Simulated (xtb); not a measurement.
# C2H8B2N2 (SMILES BNB(N)C=C) at 4 levels

Wanted: a comparison of 4 runs (GFN-FF, GFN2-xTB, GFN0-xTB, GFN1-xTB) of C2H8B2N2. 

Program for the calculation: xtb 6.7.1.

## (1) The molecule

C2H8B2N2: 14 atoms, total charge 0, spin state singlet. SMILES: `BNB(N)C=C`. The shape is that of a GFN2-xTB optimisation. This is one conformer, not always the lowest.

Bond lengths: B1–N2 1.395 Å, N2–B3 1.442 Å, B3–N4 1.399 Å, B3–C5 1.568 Å, C5–C6 1.326 Å, B1–H7 1.175 Å, B1–H8 1.169 Å, N2–H9 1.012 Å, N4–H10 1.004 Å, N4–H11 1.006 Å, C5–H12 1.086 Å, C6–H13 1.078 Å, C6–H14 1.080 Å. Some angles: B1–N2–B3 130.9°, N2–B3–N4 118.1°, N2–B3–C5 123.6°, N4–B3–C5 118.3°, B3–C5–C6 125.6°, B1–N2–H9 115.9°, B3–N2–H9 113.2°, N2–B1–H7 119.0°, N2–B1–H8 119.9°, B3–N4–H10 123.1°.

## (2) Energy and gradient at GFN-FF (run 1)

.CHRG

```
0
```

.UHF

```
0
```

struc.xyz

```xyz
14

B     -1.30033000    -1.15781000     1.20352000
N      0.02699000    -1.04830000     0.78956000
B      0.62975000    -0.24670000    -0.24587000
N      1.95053000    -0.52715000    -0.61154000
C     -0.10949000     0.93082000    -0.97142000
C     -0.84906000     1.85884000    -0.37992000
H     -1.56338000    -1.88785000     2.08649000
H     -2.13227000    -0.53986000     0.66155000
H      0.68677000    -1.65746000     1.25661000
H      2.44695000    -0.00749000    -1.31329000
H      2.50867000    -1.25322000    -0.19438000
H      0.03782000     1.01988000    -2.04411000
H     -1.02121000     1.84513000     0.68408000
H     -1.31175000     2.67116000    -0.92126000
```

The run is started by

```sh
$ xtb --grad --gfnff --parallel 1 -- struc.xyz > struc.out 2> xtb.err
```

Output:

```text
* xtb version 6.7.1
[...]
         ::                     SUMMARY                     ::
         :::::::::::::::::::::::::::::::::::::::::::::::::::::
         :: total energy              -2.097890223488 Eh    ::
         :: gradient norm              0.046196455326 Eh/a0 ::
         ::.................................................::
         :: bond energy               -2.157541933921 Eh    ::
         :: angle energy               0.004190930794 Eh    ::
         :: torsion energy             0.000422983361 Eh    ::
         :: repulsion energy           0.095649873026 Eh    ::
         :: electrostat energy        -0.034655967203 Eh    ::
         :: dispersion energy         -0.006272677703 Eh    ::
         :: HB energy                 -0.000000137317 Eh    ::
         :: XB energy                  0.000000000000 Eh    ::
         :: bonded atm energy          0.000316705475 Eh    ::
         :: external energy            0.000000000000 Eh    ::
         :: add. restraining           0.000000000000 Eh    ::
         :: total charge               0.000000000000 e     ::
[...]
molecular dipole:
                 x           y           z       tot (Debye)
 q only:       -0.034       0.070       0.006       0.199
           -------------------------------------------------
          | TOTAL ENERGY               -2.097890223488 Eh   |
          | GRADIENT NORM               0.046196455326 Eh/α |
           -------------------------------------------------
########################################################################
[WARNING] Runtime exception occurred
-1- gfnff_setup: Could not read topology file.
########################################################################
[...]
```

Standard error:

```text
normal termination of xtb
```

Run time: 0.018 s. Hardware: 1 thread of Arm Neoverse N1, shared host.

## (3) Energy and gradient at GFN2-xTB (run 2)

geom.xyz

```xyz
14
start
B     -1.30033    -1.15781     1.20352
N      0.02699    -1.04830     0.78956
B      0.62975    -0.24670    -0.24587
N      1.95053    -0.52715    -0.61154
C     -0.10949     0.93082    -0.97142
C     -0.84906     1.85884    -0.37992
H     -1.56338    -1.88785     2.08649
H     -2.13227    -0.53986     0.66155
H      0.68677    -1.65746     1.25661
H      2.44695    -0.00749    -1.31329
H      2.50867    -1.25322    -0.19438
H      0.03782     1.01988    -2.04411
H     -1.02121     1.84513     0.68408
H     -1.31175     2.67116    -0.92126
```

The run is started by

```sh
$ xtb geom.xyz --json -c 0 --gfn 2 --grad > xtb.out 2> xtb.err
```

Output:

```text
* xtb version 6.7.1
[...]
          :  # basis functions                  32          :
[...]
          :  # electrons                        32          :
[...]
          :  Hamiltonian                  GFN2-xTB          :
[...]
          :  net charge                          0          :
          :  unpaired electrons                  0          :
[...]
   *** convergence criteria satisfied after 12 iterations ***
[...]
         ::                     SUMMARY                     ::
         :::::::::::::::::::::::::::::::::::::::::::::::::::::
         :: total energy             -16.709693734553 Eh    ::
         :: gradient norm              0.000762659091 Eh/a0 ::
         :: HOMO-LUMO gap              4.551846925754 eV    ::
         ::.................................................::
         :: SCC energy               -16.964459435015 Eh    ::
         :: -> isotropic ES            0.060520786614 Eh    ::
         :: -> anisotropic ES          0.011166898274 Eh    ::
         :: -> anisotropic XC          0.008607819180 Eh    ::
         :: -> dispersion             -0.007914254862 Eh    ::
         :: repulsion energy           0.254765700462 Eh    ::
         :: add. restraining           0.000000000000 Eh    ::
         :: total charge              -0.000000000000 e     ::
         :::::::::::::::::::::::::::::::::::::::::::::::::::::
[...]
        16        2.0000           -0.3840385             -10.4502 (HOMO)
        17                         -0.2167612              -5.8984 (LUMO)
[...]
          | TOTAL ENERGY              -16.709693734553 Eh   |
          | GRADIENT NORM               0.000762659091 Eh/α |
          | HOMO-LUMO GAP               4.551846925754 eV   |
           -------------------------------------------------
[...]
```

Standard error:

```text
normal termination of xtb
```

Wall time 0.038 s (1 thread of Arm Neoverse N1, shared host).

Run 3 isn't shown in full; the table further down has it.

## (4) Energy and forces at GFN1-xTB (run 4)

input.xyz

```xyz
14
C2H8B2N2
B     -1.300330    -1.157810     1.203520
N      0.026990    -1.048300     0.789560
B      0.629750    -0.246700    -0.245870
N      1.950530    -0.527150    -0.611540
C     -0.109490     0.930820    -0.971420
C     -0.849060     1.858840    -0.379920
H     -1.563380    -1.887850     2.086490
H     -2.132270    -0.539860     0.661550
H      0.686770    -1.657460     1.256610
H      2.446950    -0.007490    -1.313290
H      2.508670    -1.253220    -0.194380
H      0.037820     1.019880    -2.044110
H     -1.021210     1.845130     0.684080
H     -1.311750     2.671160    -0.921260
```

The run is started by

```sh
$ xtb --gfn 1 --grad --json --chrg 0 -u 0 -- input.xyz > xtb.out
```

Output:

```text
* xtb version 6.7.1
[...]
          :  # basis functions                  40          :
[...]
          :  # electrons                        32          :
[...]
          :  Hamiltonian                  GFN1-xTB          :
[...]
          :  net charge                          0          :
          :  unpaired electrons                  0          :
[...]
   *** convergence criteria satisfied after 10 iterations ***
[...]
         ::                     SUMMARY                     ::
         :::::::::::::::::::::::::::::::::::::::::::::::::::::
         :: total energy             -17.794457401120 Eh    ::
         :: gradient norm              0.025723056809 Eh/a0 ::
         :: HOMO-LUMO gap              4.515770090701 eV    ::
         ::.................................................::
         :: SCC energy               -18.060542514999 Eh    ::
         :: -> electrostatic           0.030388102384 Eh    ::
         :: repulsion energy           0.270981715169 Eh    ::
         :: dispersion energy         -0.004896601290 Eh    ::
         :: halogen bond corr.         0.000000000000 Eh    ::
         :: add. restraining           0.000000000000 Eh    ::
         :: total charge              -0.000000000000 e     ::
         :::::::::::::::::::::::::::::::::::::::::::::::::::::
[...]
        16        2.0000           -0.4182679             -11.3816 (HOMO)
        17                         -0.2523164              -6.8659 (LUMO)
[...]
          | TOTAL ENERGY              -17.794457401120 Eh   |
          | GRADIENT NORM               0.025723056809 Eh/α |
          | HOMO-LUMO GAP               4.515770090701 eV   |
           -------------------------------------------------
[...]
```

Standard error:

```text
normal termination of xtb
```

Run time: 0.038 s. Hardware: 1 thread of Arm Neoverse N1, shared host.

## (5) All runs side by side

```tsv
run	level	energy (Eh)	dipole moment (D)	dispersion energy (kJ/mol)	largest force (eV/Å)	wall time
1	GFN-FF	-2.097890	0.20	-16.47	1.492	0.018 s
2	GFN2-xTB	-16.709694	3.24	-20.78	0.028	0.038 s
3	GFN0-xTB	-17.303226	2.51	-10.10	0.740	0.03 s
4	GFN1-xTB	-17.794457	3.63	-12.86	0.759	0.038 s
```

## (6) Summary of results

| quantity | value |
| --- | --- |
| run 4: total energy | -17.79446 Eh |
| run 4: dipole moment | 3.63 D |
| run 4: HOMO energy | -11.38 eV |
| run 4: LUMO energy | -6.87 eV |
| run 4: HOMO–LUMO gap | 4.52 eV |
| run 4: dispersion energy | -12.86 kJ/mol |
| run 4: largest force on an atom | 0.759 eV/Å |

In words: The dipole moment runs from 0.20 D (GFN-FF) to 3.63 D (GFN1-xTB). Among the like runs compared (one geometry, species and surroundings), the HOMO–LUMO gap runs from 4.52 eV (GFN1-xTB) to 4.55 eV (GFN2-xTB). All runs together took 0.12 s, the longest 0.038 s.
